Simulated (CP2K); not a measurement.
# CH4GeS (SMILES [CH2]1[S][GeH2]1) at PM6

Aim: the vertical electron affinity of CH4GeS at PM6, from 2 runs. 

Program for the calculation: CP2K 2026.2.

2 further runs of the same task are left out: 1 that didn't finish, 1 set aside as unsound or not needed.

### 1 Starting point

CH4GeS has 7 atoms, charge 0, and is taken as a singlet. SMILES: `[CH2]1[S][GeH2]1`. Geometry: a GFN2-xTB relaxation, a rough one for these elements and not checked as a minimum.

Bond lengths: C1–S2 1.881 Å, C1–Ge3 1.923 Å, S2–Ge3 2.162 Å, C1–H4 1.082 Å, C1–H5 1.082 Å, Ge3–H6 1.496 Å, Ge3–H7 1.496 Å. Some angles: C1–S2–Ge3 56.3°, S2–C1–Ge3 69.3°, C1–Ge3–S2 54.5°, S2–C1–H4 111.5°, S2–C1–H5 111.5°, Ge3–C1–H4 121.3°, Ge3–C1–H5 121.4°, C1–Ge3–H6 119.2°, C1–Ge3–H7 119.3°, S2–Ge3–H6 117.5°.

### 2 The energy at PM6

File mol.inp:

```
&GLOBAL
  PROJECT mol
  RUN_TYPE ENERGY
  PRINT_LEVEL MEDIUM
&END

&FORCE_EVAL
  METHOD QS
  &DFT
    &QS
      METHOD PM6
      EPS_DEFAULT 1.0E-10
      &SE
        &COULOMB
          CUTOFF [angstrom] 50
          RC_RANGE [angstrom] 0
        &END
        &EXCHANGE
          CUTOFF [angstrom] 50
          RC_RANGE [angstrom] 0
        &END
      &END
    &END
    # no periodic images
    &POISSON
      PERIODIC NONE
      POISSON_SOLVER ANALYTIC
    &END
    &SCF
      SCF_GUESS ATOMIC
      EPS_SCF 1.0E-06
      MAX_SCF 100
      &DIAGONALIZATION
        ALGORITHM STANDARD
      &END
      &MIXING
        METHOD DIRECT_P_MIXING
        ALPHA 0.4
      &END
    &END
    # extra output
    &PRINT
      &MOMENTS
        PERIODIC F
        REFERENCE COM
        MAX_MOMENT 1
      &END
      &MO ON
        ENERGIES T
        OCCUPATION_NUMBERS T
        NDIGITS 6
        &EACH
          QS_SCF 0
        &END
        ADD_LAST NUMERIC
      &END
      &HIRSHFELD OFF
      &END
    &END
  &END
  &SUBSYS
    # vacuum box
    &CELL
      ABC 11.9 10.9 11
      PERIODIC NONE
    &END
    &COORD
      C      4.980535     5.284840     4.964750
      S      5.316605     4.012150     6.307990
      Ge     6.509535     5.790960     6.014870
      H      5.092895     4.858070     3.976560
      H      4.018735     5.761980     5.102670
      H      6.371995     6.887850     7.023440
      H      7.881265     5.617500     5.442360
    &END
  &END
&END
```

Started as:

```sh
$ OMP_NUM_THREADS=1 cp2k.psmp mol.inp > mol.out
```

Standard output:

```text
CP2K| version string:                                       CP2K version 2026.2
[...]
 GLOBAL| Method name                                                        CP2K
[...]
 GLOBAL| Run type                                                         ENERGY
[...]
                             - Atoms:                                          7
[...]
                             - Spherical basis functions:                     21
[...]
 Number of electrons:                                                         18
[...]
     1 P_Mix/Diag. 0.40E+00    0.0     0.72947255       -12.0005935985 -1.20E+01
[...]
    21 DIIS/Diag.  0.21E-06    0.0     0.00000039       -15.8146879091 -1.88E-12
  *** SCF run converged in    21 steps ***
  Core-core repulsion energy [eV]:                            743.83199020494999
  Core Hamiltonian energy [eV]:                              -658.26736359385052
  Two-electron integral energy [eV]:                        -1031.80833975492965
  Electronic energy [eV]:                                   -1174.17153347131534
  Total energy [eV]:                                         -430.33954326636547
  Atomic reference energy [eV]:                               431.81341052191942
  Heat of formation [kcal/mol]:                                33.98818903745045
[...]
 SE_DIPOLE| Moment [Debye]         -1.12992907      -2.13153821       0.63723039
 SE_DIPOLE| Derivative [a.u.]       0.00000000       0.00000000       0.00000000
 ENERGY| Total FORCE_EVAL ( QS ) energy [hartree]            -15.814687909107558
[...]
```

Run time: 0.28 s. Hardware: 1 thread of Arm Neoverse V1, shared host.

### 3 The doublet anion at the same level

File run.inp:

```
&FORCE_EVAL
   METHOD Quickstep
   &DFT
      CHARGE -1
      MULTIPLICITY 2
      UKS T
      &QS
         METHOD PM6
         EPS_DEFAULT 1.0E-10
         &SE
            &COULOMB
               CUTOFF [angstrom] 50
               RC_RANGE [angstrom] 0
            &END
            &EXCHANGE
               CUTOFF [angstrom] 50
               RC_RANGE [angstrom] 0
            &END
         &END
      &END
      # no periodic images
      &POISSON
         PERIODIC NONE
         POISSON_SOLVER ANALYTIC
      &END
      # self-consistent field
      &SCF
         SCF_GUESS ATOMIC
         EPS_SCF 1.0E-06
         MAX_SCF 150
         &DIAGONALIZATION
            ALGORITHM STANDARD
         &END
         &MIXING
            METHOD DIRECT_P_MIXING
            ALPHA 0.4
         &END
      &END
      &PRINT
         &MOMENTS
            PERIODIC F
            REFERENCE COM
            MAX_MOMENT 1
         &END
         &MO ON
            ENERGIES T
            OCCUPATION_NUMBERS T
            NDIGITS 6
            &EACH
               QS_SCF 0
            &END
            ADD_LAST NUMERIC
         &END
         &HIRSHFELD OFF
         &END
      &END
   &END
   # structure
   &SUBSYS
      # box in angstrom
      &CELL
         ABC 11.9 10.9 11
         PERIODIC NONE
      &END
      &COORD
         C      4.980535     5.284840     4.964750
         S      5.316605     4.012150     6.307990
         Ge     6.509535     5.790960     6.014870
         H      5.092895     4.858070     3.976560
         H      4.018735     5.761980     5.102670
         H      6.371995     6.887850     7.023440
         H      7.881265     5.617500     5.442360
      &END
   &END
&END

&GLOBAL
   PROJECT_NAME run
   RUN_TYPE ENERGY
   PRINT_LEVEL MEDIUM
&END
```

Started as:

```sh
$ OMP_NUM_THREADS=1 cp2k.psmp run.inp > run.out
```

Standard output:

```text
CP2K| version string:                                       CP2K version 2026.2
[...]
 GLOBAL| Method name                                                        CP2K
[...]
 GLOBAL| Run type                                                         ENERGY
[...]
                             - Atoms:                                          7
[...]
                             - Spherical basis functions:                     21
[...]
 Number of electrons:                                                         10
[...]
     1 P_Mix/Diag. 0.40E+00    0.0     0.36710719       -12.0719956396 -1.21E+01
[...]
    33 DIIS/Diag.  0.15E-06    0.0     0.00000056       -15.8634810964  2.11E-12
  *** SCF run converged in    33 steps ***
  Core-core repulsion energy [eV]:                            743.83199020494999
  Core Hamiltonian energy [eV]:                              -683.57562144241945
  Two-electron integral energy [eV]:                         -983.84728435708189
  Electronic energy [eV]:                                   -1175.49926362096039
  Total energy [eV]:                                         -431.66727341601046
  Atomic reference energy [eV]:                               431.81341052191942
  Heat of formation [kcal/mol]:                                 3.37000198783429
[...]
 SE_DIPOLE| Moment [Debye]         -1.44167736      -3.72696851       1.62127685
 SE_DIPOLE| Derivative [a.u.]       0.00000000       0.00000000       0.00000000
 ENERGY| Total FORCE_EVAL ( QS ) energy [hartree]            -15.863481096423723
[...]
```

Wall time 0.34 s (1 thread of Arm Neoverse V1, shared host).

### 4 Results

At PM6:

| quantity | value |
| --- | --- |
| singlet CH4GeS: total energy | -15.81469 Eh |
| singlet CH4GeS: dipole moment | 2.50 D |
| singlet CH4GeS: HOMO energy | -9.02 eV |
| singlet CH4GeS: heat of formation | 34.0 kcal/mol |
| doublet anion: total energy | -15.86348 Eh |
| doublet anion: HOMO energy (highest over α and β) | -1.77 eV |
| doublet anion: heat of formation | 3.4 kcal/mol |
| vertical electron affinity (to the doublet anion) | 1.328 eV |

What this shows: At fixed nuclei the extra electron is bound by 1.33 eV (31 kcal/mol). A minimal valence basis can't be trusted even for the sign of an electron affinity.
